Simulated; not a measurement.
# interstitial Li in Ge: molecular dynamics, part 2 of 3

Purpose: to see whether the interstitial stays in its void or moves on. The start is relaxed first. Runs: 210 steps of 1 fs under a Nosé-Hoover thermostat at 600 K; 300 steps of 1 fs under a Langevin thermostat at 840 K. The host cell (diamond) has 16 atoms; the extra atom is the last.

DFT PBE, plane waves, PAW, scalar-relativistic, no spin polarisation. Earlier steps stand in the parts before.

## 4. The log goes on: dynamics from the start

The log, continued, shortened:

```text
md step    44: t =    44.00 fs  T =   203.7 K  F+E_penalty+E_count = -68921.25477715 eV  E_kin = 0.421277 eV  conserved = -68920.85755167 eV  (2 SCF iters)
[...]
md step    64: t =    64.00 fs  T =   400.8 K  F+E_penalty+E_count = -68921.59119902 eV  E_kin = 0.829008 eV  conserved = -68920.85770129 eV  (2 SCF iters)
[...]
  atom   4  Ge    -0.72064573    -0.07356086    -0.50412261
  atom   5  Ge    -0.79785813    -1.46252675    -0.64053000
  atom   6  Ge     0.71070025    -0.07254737    -0.50950538
  atom   7  Ge     0.08161688    -0.95447896     0.49192215
  atom   8  Ge     1.90963932     0.41128603    -0.36151913
[...]
--- MD trajectory: 210 steps, t = 0.0 → 210.0 fs ---
  final state: T = 345.3 K   F+E_penalty+E_count = -68920.88841774 eV   E_kin = 0.714070 eV
  conserved energy: peak-to-peak 5.144e-4 eV (3.026e-5 eV/atom) over 210.0 fs
```

Run time: 16 min. Hardware: 2 threads of Intel Xeon 6975P-C (Granite Rapids), shared host; peak memory 1.3 GiB.

## 5. Frames and traces

One step in 9; energies are changes from step 0; msd is the mean square displacement from the start, the centre of mass held:

| time (fs) | T (K) | potential energy change (meV/atom) | conserved energy change (meV/atom) | msd Li (Å²) | msd Ge (Å²) |
| --- | --- | --- | --- | --- | --- |
| 0.0 | 600 | 0.0 | 0.00 | 0.000 | 0.000 |
| 9.0 | 522 | 9.5 | 0.01 | 0.017 | 0.001 |
| 18.0 | 344 | 31.3 | 0.02 | 0.052 | 0.005 |
| 27.0 | 188 | 50.5 | 0.03 | 0.074 | 0.010 |
| 36.0 | 146 | 56.1 | 0.03 | 0.066 | 0.013 |
| 45.0 | 215 | 48.4 | 0.02 | 0.037 | 0.015 |
| 54.0 | 323 | 36.7 | 0.01 | 0.015 | 0.016 |
| 63.0 | 396 | 30.1 | 0.01 | 0.022 | 0.017 |
| 72.0 | 417 | 30.5 | 0.02 | 0.047 | 0.019 |
| 81.0 | 424 | 32.6 | 0.02 | 0.053 | 0.022 |
| 90.0 | 423 | 35.8 | 0.01 | 0.042 | 0.026 |
| 99.0 | 386 | 43.1 | 0.02 | 0.043 | 0.031 |
| 108.0 | 339 | 51.1 | 0.02 | 0.060 | 0.037 |
| 117.0 | 319 | 55.4 | 0.02 | 0.082 | 0.042 |
| 126.0 | 320 | 57.2 | 0.02 | 0.107 | 0.046 |
| 135.0 | 324 | 58.5 | 0.02 | 0.133 | 0.050 |
| 144.0 | 321 | 60.4 | 0.02 | 0.147 | 0.053 |
| 153.0 | 319 | 62.3 | 0.03 | 0.147 | 0.056 |
| 162.0 | 353 | 59.7 | 0.03 | 0.136 | 0.058 |
| 171.0 | 422 | 53.2 | 0.02 | 0.113 | 0.059 |
| 180.0 | 466 | 50.0 | 0.02 | 0.086 | 0.061 |
| 189.0 | 452 | 53.9 | 0.02 | 0.060 | 0.063 |
| 198.0 | 401 | 62.0 | 0.03 | 0.038 | 0.065 |
| 207.0 | 353 | 69.6 | 0.03 | 0.020 | 0.067 |
| 210.0 | 345 | 71.2 | 0.03 | 0.015 | 0.067 |

time (fs), T (K) and a bar:
```
      0.0        600 ##############################
      9.0        522 #########################
     18.0        344 #############
     27.0        188 ###
     37.0        149 
     46.0        226 #####
     55.0        334 ############
     64.0        401 #################
     73.0        417 ##################
     82.0        425 ##################
     91.0        421 ##################
    100.0        380 ###############
    110.0        332 ############
    119.0        319 ###########
    128.0        321 ###########
    137.0        324 ############
    146.0        320 ###########
    155.0        322 ############
    164.0        367 ###############
    173.0        436 ###################
    183.0        467 #####################
    192.0        437 ###################
    201.0        383 ################
    210.0        345 #############
```

Pair distribution over the second half of the run:

| r (Å) | g Ge–Ge | g Ge–Li |
| --- | --- | --- |
| 0.68 | 0.00 | 0.00 |
| 0.84 | 0.00 | 0.00 |
| 1.00 | 0.00 | 0.00 |
| 1.16 | 0.00 | 0.00 |
| 1.32 | 0.00 | 0.00 |
| 1.48 | 0.00 | 0.00 |
| 1.64 | 0.00 | 0.00 |
| 1.80 | 0.00 | 0.00 |
| 1.96 | 0.00 | 0.00 |
| 2.12 | 0.00 | 0.00 |
| 2.28 | 0.99 | 0.40 |
| 2.44 | 4.95 | 3.86 |
| 2.60 | 1.93 | 4.88 |
| 2.76 | 0.06 | 2.95 |
| 2.92 | 0.00 | 1.09 |
| 3.08 | 0.00 | 1.07 |

First peaks of g(r) that rise above 1 (not always the tallest), and, where a minimum follows, the mean number of second-named atoms round a first-named one up to the next minimum:

| pair | peak (Å) | height | minimum (Å) | neighbours |
| --- | --- | --- | --- | --- |
| Ge–Ge | 2.44 | 5.0 | 2.84 | 4.0 |
| Ge–Li | 2.60 | 4.9 | - | - |

Maxima of the velocity power spectrum (cm⁻¹, relative height; resolution about 320 cm⁻¹): 200 (100).

## 6. Snapshots as a file

Extended XYZ, with forces in eV/Å:

```xyz
17
Lattice="0.000 5.660 5.660 5.660 0.000 5.660 5.660 5.660 0.000" Properties=species:S:1:pos:R:3:forces:R:3 pbc="T T T" time_fs=35.0 T=144 dE=0.9554
Ge   -0.035   -0.038   -0.018   -0.030   -0.387    0.080
Ge    1.257    1.471    1.338    1.779   -0.298   -0.273
Ge    2.832    2.978    0.042   -0.170   -0.761   -0.817
Ge    4.314    4.243    1.454   -0.677    0.175    0.235
Ge    2.771    0.112    2.848    0.553   -0.284   -0.253
Ge    4.412    1.454    4.279   -2.061   -0.727    0.056
Ge    5.590    2.740    2.803    1.037    1.392    0.015
Ge    7.026    4.269    4.189    0.011    0.084    0.284
Ge    0.051    2.762    2.748   -1.433    0.807    1.204
Ge    1.327    4.163    4.253    0.227    0.118   -0.679
Ge    2.768    5.585    2.815    0.458    0.497    0.388
Ge    4.363    7.049    4.273   -0.399    0.340   -0.169
Ge    2.792    2.788    5.560    0.585   -0.148    0.753
Ge    4.266    4.173    7.070   -0.680    0.602    0.147
Ge    5.753    5.677    5.808   -0.530   -0.772   -0.962
Ge    7.063    7.127    7.127    1.083   -0.178   -0.120
Li    2.740    5.896    5.595    0.247   -0.460    0.109
17
Lattice="0.000 5.660 5.660 5.660 0.000 5.660 5.660 5.660 0.000" Properties=species:S:1:pos:R:3:forces:R:3 pbc="T T T" time_fs=70.0 T=415 dE=0.5108
Ge   -0.041   -0.125   -0.020    0.137    0.334    0.167
Ge    1.356    1.479    1.217   -0.083    0.381    0.783
Ge    2.822    2.995   -0.036    0.471   -0.451   -0.482
Ge    4.268    4.274    1.509   -0.637   -0.294   -0.321
Ge    2.786    0.179    2.806   -0.269   -0.620   -0.087
Ge    4.298    1.387    4.307    0.248    0.021   -0.973
Ge    5.656    2.824    2.797    0.075   -0.314    0.600
Ge    6.994    4.318    4.174    0.607    0.200   -0.072
Ge   -0.070    2.790    2.804    0.156   -0.459   -0.942
Ge    1.309    4.127    4.202    0.425    0.084   -0.015
Ge    2.781    5.588    2.888    0.584    0.591    0.405
Ge    4.398    7.050    4.305   -0.935   -0.045    0.383
Ge    2.830    2.761    5.568   -0.167    0.326    0.352
Ge    4.177    4.200    7.079    0.263   -0.166    0.942
Ge    5.762    5.599    5.829    0.067    0.434   -0.250
Ge    7.201    7.139    7.152   -0.474   -0.445   -0.109
Li    2.983    5.556    5.674   -0.468    0.423   -0.381
17
Lattice="0.000 5.660 5.660 5.660 0.000 5.660 5.660 5.660 0.000" Properties=species:S:1:pos:R:3:forces:R:3 pbc="T T T" time_fs=105.0 T=353 dE=0.8281
Ge   -0.033   -0.172    0.000   -0.182    0.659   -0.087
Ge    1.463    1.536    1.194   -1.414    0.096    0.469
Ge    2.872    2.950   -0.196   -0.086    0.739    0.655
Ge    4.133    4.259    1.526    0.745   -0.591   -0.297
Ge    2.764    0.158    2.739   -0.558   -0.025   -0.050
Ge    4.194    1.316    4.216    1.615    0.680    0.303
Ge    5.743    2.885    2.864   -0.783   -0.935   -0.421
Ge    7.050    4.399    4.154    0.222   -0.210    0.053
Ge   -0.188    2.761    2.760    1.194   -0.710   -0.259
Ge    1.341    4.093    4.132   -0.369   -0.329    0.215
Ge    2.879    5.681    3.018   -0.271   -0.213   -0.902
Ge    4.321    7.056    4.386    0.998   -0.020    0.005
Ge    2.865    2.775    5.634   -0.058    0.134   -0.339
Ge    4.097    4.235    7.196    0.456    0.166   -0.837
Ge    5.763    5.565    5.811   -0.211    0.630    0.645
Ge    7.287    7.086    7.167   -1.333    0.019    0.225
Li    2.722    5.539    5.462    0.035   -0.088    0.621
17
Lattice="0.000 5.660 5.660 5.660 0.000 5.660 5.660 5.660 0.000" Properties=species:S:1:pos:R:3:forces:R:3 pbc="T T T" time_fs=140.0 T=324 dE=1.0094
Ge   -0.058   -0.131    0.009   -0.357   -0.189   -0.242
Ge    1.382    1.625    1.236    0.078   -0.158   -1.093
Ge    2.914    2.999   -0.273   -0.556    0.061    1.067
Ge    4.089    4.162    1.503    1.036    0.408    0.316
Ge    2.671    0.145    2.668    0.664    1.140    0.589
Ge    4.303    1.332    4.143   -0.312    0.141    0.693
Ge    5.731    2.823    2.886   -0.140    0.424   -0.514
Ge    7.127    4.450    4.148   -1.349   -0.612    0.412
Ge   -0.158    2.634    2.667   -0.351    0.582    1.110
Ge    1.342    4.023    4.092    0.023    0.443    0.370
Ge    2.948    5.744    3.046   -0.734   -1.125   -0.640
Ge    4.365    7.050    4.480    0.724   -0.041   -0.502
Ge    2.884    2.803    5.660   -0.258   -0.741   -0.442
Ge    4.102    4.276    7.225    0.848   -0.486   -0.697
Ge    5.740    5.619    5.876    0.124   -0.402    0.026
Ge    7.193    7.035    7.210    0.206    0.702   -0.033
Li    2.467    5.495    5.734    0.355   -0.146   -0.421
17
Lattice="0.000 5.660 5.660 5.660 0.000 5.660 5.660 5.660 0.000" Properties=species:S:1:pos:R:3:forces:R:3 pbc="T T T" time_fs=175.0 T=448 dE=0.8662
Ge   -0.121   -0.109   -0.015    0.724   -0.573   -0.088
Ge    1.295    1.680    1.121    0.492   -0.858   -0.500
Ge    2.883    3.059   -0.193    0.183   -0.824    0.062
Ge    4.197    4.120    1.515   -0.090    1.030   -0.127
Ge    2.658    0.279    2.675    0.605   -0.262    0.314
Ge    4.383    1.377    4.171   -1.410   -0.197    0.123
Ge    5.690    2.814    2.835    0.345    0.759    0.503
Ge    7.028    4.428    4.188   -0.211    0.340   -0.335
Ge   -0.153    2.579    2.728    0.058    1.083    0.214
Ge    1.332    4.005    4.103   -0.134    0.322    0.192
Ge    2.917    5.649    2.973   -0.071   -0.232    0.168
Ge    4.507    7.042    4.504   -1.533    0.068   -0.269
Ge    2.869    2.727    5.622   -0.114   -0.186    0.053
Ge    4.217    4.251    7.157   -0.882   -0.344    0.533
Ge    5.741    5.623    5.955    0.645   -0.515   -0.519
Ge    7.118    7.076    7.250    1.375    0.025   -0.416
Li    2.627    5.386    5.604    0.018    0.366    0.091
17
Lattice="0.000 5.660 5.660 5.660 0.000 5.660 5.660 5.660 0.000" Properties=species:S:1:pos:R:3:forces:R:3 pbc="T T T" time_fs=210.0 T=345 dE=1.2104
Ge   -0.090   -0.164   -0.069    0.349    0.176   -0.503
Ge    1.265    1.611    0.937   -0.651    0.056    1.951
Ge    2.874    3.021   -0.098    0.293    0.446   -0.826
Ge    4.306    4.222    1.506   -0.721   -0.074   -0.504
Ge    2.726    0.388    2.727   -0.798   -1.462   -0.640
Ge    4.284    1.397    4.221    0.711   -0.072   -0.509
Ge    5.697    2.894    2.851    0.082   -0.955    0.492
Ge    6.899    4.444    4.188    1.910    0.411   -0.361
Ge   -0.144    2.680    2.830    0.744   -0.358   -1.010
Ge    1.314    4.038    4.158    0.418   -0.102    0.273
Ge    2.864    5.511    2.912    0.205    0.904    0.578
Ge    4.452    7.034    4.484   -0.610   -0.297   -0.254
Ge    2.829    2.631    5.588   -0.056    1.444    0.491
Ge    4.220    4.175    7.146   -1.214    0.412    0.118
Ge    5.824    5.560    5.971   -0.404    0.565    0.123
Ge    7.225    7.128    7.241   -0.154   -0.599    0.241
Li    2.813    5.664    5.529   -0.104   -0.496    0.342
```

Reading of run 1. Against a set 600 K the second half averages 366 K with a spread of 53 K (in equilibrium 17 atoms would scatter by about 122 K, over a far longer run); 58 meV/atom has gone into potential energy, and a thermostat that acts over some 100 fs has not made it up in 210 fs. The conserved energy strays from its start by at most 0.03 meV/atom, under 0.1 % of the mean kinetic energy, so a step of 1 fs is short enough over this time. No atom gets farther than 0.55 Å from its start, with the drift of the whole removed, against a typical distance of 2.4 Å between sites at the start. The interstitial Li17 strays up to 0.39 Å from where this run began and ends 0.12 Å from it (the host's drift taken out), so it has kept its site.

## 7. Run 2

300 steps of 1 fs under a Langevin thermostat at 840 K, starting from the last frame of an earlier run, with new velocities.

input.yaml reads:

```yaml
crystal:
  lattice:
    - [0.0, 5.66, 5.66]
    - [5.66, 0.0, 5.66]
    - [5.66, 5.66, 0.0]
  atoms:
    - { symbol: Ge, position: [-0.01262692, 0.00048074, -0.01630281] }
    - { symbol: Ge, position: [0.11338353, 0.05208921, 0.17133446] }
    - { symbol: Ge, position: [0.00440599, -0.02171141, 0.52939862] }
    - { symbol: Ge, position: [0.12564083, 0.14037015, 0.62033848] }
    - { symbol: Ge, position: [0.03444237, 0.44740343, 0.03417111] }
    - { symbol: Ge, position: [0.11789061, 0.62793662, 0.12900757] }
    - { symbol: Ge, position: [0.00424686, 0.49942686, 0.50706366] }
    - { symbol: Ge, position: [0.1531539, 0.58685174, 0.6319897] }
    - { symbol: Ge, position: [0.49947645, 0.00056516, -0.02594031] }
    - { symbol: Ge, position: [0.60799067, 0.12670089, 0.10544945] }
    - { symbol: Ge, position: [0.491053, 0.02333797, 0.48258373] }
    - { symbol: Ge, position: [0.62427087, 0.16802961, 0.61848296] }
    - { symbol: Ge, position: [0.47618338, 0.51106316, -0.0112567] }
    - { symbol: Ge, position: [0.62735996, 0.63527074, 0.11023615] }
    - { symbol: Ge, position: [0.50423908, 0.55077842, 0.47812035] }
    - { symbol: Ge, position: [0.63110127, 0.64821697, 0.6283033] }
    - { symbol: Li, position: [0.74031489, 0.23659002, 0.26036066] }
basis:
  ecutwfc: 420.0
kpoints:
  mp_grid: { grid: [2, 2, 2] }
hamiltonian:
  xc: pbe
scf:
  occupations: { method: fermi_dirac, width: 0.1 }
  lower_state_search: "off"
md:
  timestep: 1
  n_steps: 300
  ensemble: nvt_langevin
  temperature: 840.0
  initial_velocities: maxwell_boltzmann
  seed: 994614
  friction: 0.02
```

Command:

```sh
dft run input.yaml --threads 2 --pin off --max-ram 5120MiB --backend cpu --events-out ev --progress --plain --runs-dir out
```

Standard output, shortened:

```text
Warning: md: disabling space-group detection — thermal motion breaks the input geometry's symmetry, so no spatial operation reduces the k-mesh or symmetrises the density; time reversal is kept, so that k and −k are solved as one point where they differ and the mesh holds both, and exact [...]
Warning: RAYON_NUM_THREADS=2 ignored (pool sized by the plan → 2); use --threads N
[...]
Pseudopotentials: kind: paw
Pseudopotential: Ge, paw, valence charge 14, recommended cutoff 420 eV (normal), Ge.paw
Pseudopotential: Li, paw, valence charge 3, recommended cutoff 420 eV (normal), Li.paw
[...]
md step    11: t =    11.00 fs  T =   708.7 K  F+E_penalty+E_count = -68920.92159324 eV  E_kin = 1.557389 eV  (4 SCF iters)
[...]
md step    22: t =    22.00 fs  T =   665.2 K  F+E_penalty+E_count = -68921.07816079 eV  E_kin = 1.461726 eV  (4 SCF iters)
[...]
md step    33: t =    33.00 fs  T =   564.3 K  F+E_penalty+E_count = -68921.29049185 eV  E_kin = 1.240008 eV  (4 SCF iters)
[...]
md step    44: t =    44.00 fs  T =   568.2 K  F+E_penalty+E_count = -68921.17847422 eV  E_kin = 1.248596 eV  (4 SCF iters)
md step    45: t =    45.00 fs  T =   545.4 K  F+E_penalty+E_count = -68921.16789344 eV  E_kin = 1.198392 eV  (4 SCF iters)
```

## 8. More of the same log: dynamics from the last frame of the run before

Output, continued, shortened:

```text
md step    46: t =    46.00 fs  T =   514.8 K  F+E_penalty+E_count = -68921.15864311 eV  E_kin = 1.131238 eV  (4 SCF iters)
[...]
md step    69: t =    69.00 fs  T =   671.6 K  F+E_penalty+E_count = -68920.56844892 eV  E_kin = 1.475763 eV  (4 SCF iters)
[...]
md step    92: t =    92.00 fs  T =   780.2 K  F+E_penalty+E_count = -68920.37767549 eV  E_kin = 1.714522 eV  (4 SCF iters)
[...]
  atom   3  Ge    -0.40465923    -1.26554800    -0.35291076
  atom   4  Ge    -0.02071973     0.41113591    -0.69342379
  atom   5  Ge     0.57041492    -0.58372483    -0.09637422
  atom   6  Ge    -0.21383391     1.30599808     0.57497955
  atom   7  Ge     0.29319221    -0.66160099     0.38202229
  atom   8  Ge    -0.48254424    -0.17217753     0.88433893
[...]
--- MD trajectory: 300 steps, t = 0.0 → 300.0 fs ---
  final state: T = 1007.6 K   F+E_penalty+E_count = -68920.82483353 eV   E_kin = 2.214148 eV
```

Run time: 24 min. Hardware: 2 threads of Intel Xeon 6975P-C (Granite Rapids), shared host; peak memory 1.3 GiB.

(Part 2 of 3 ends here.)
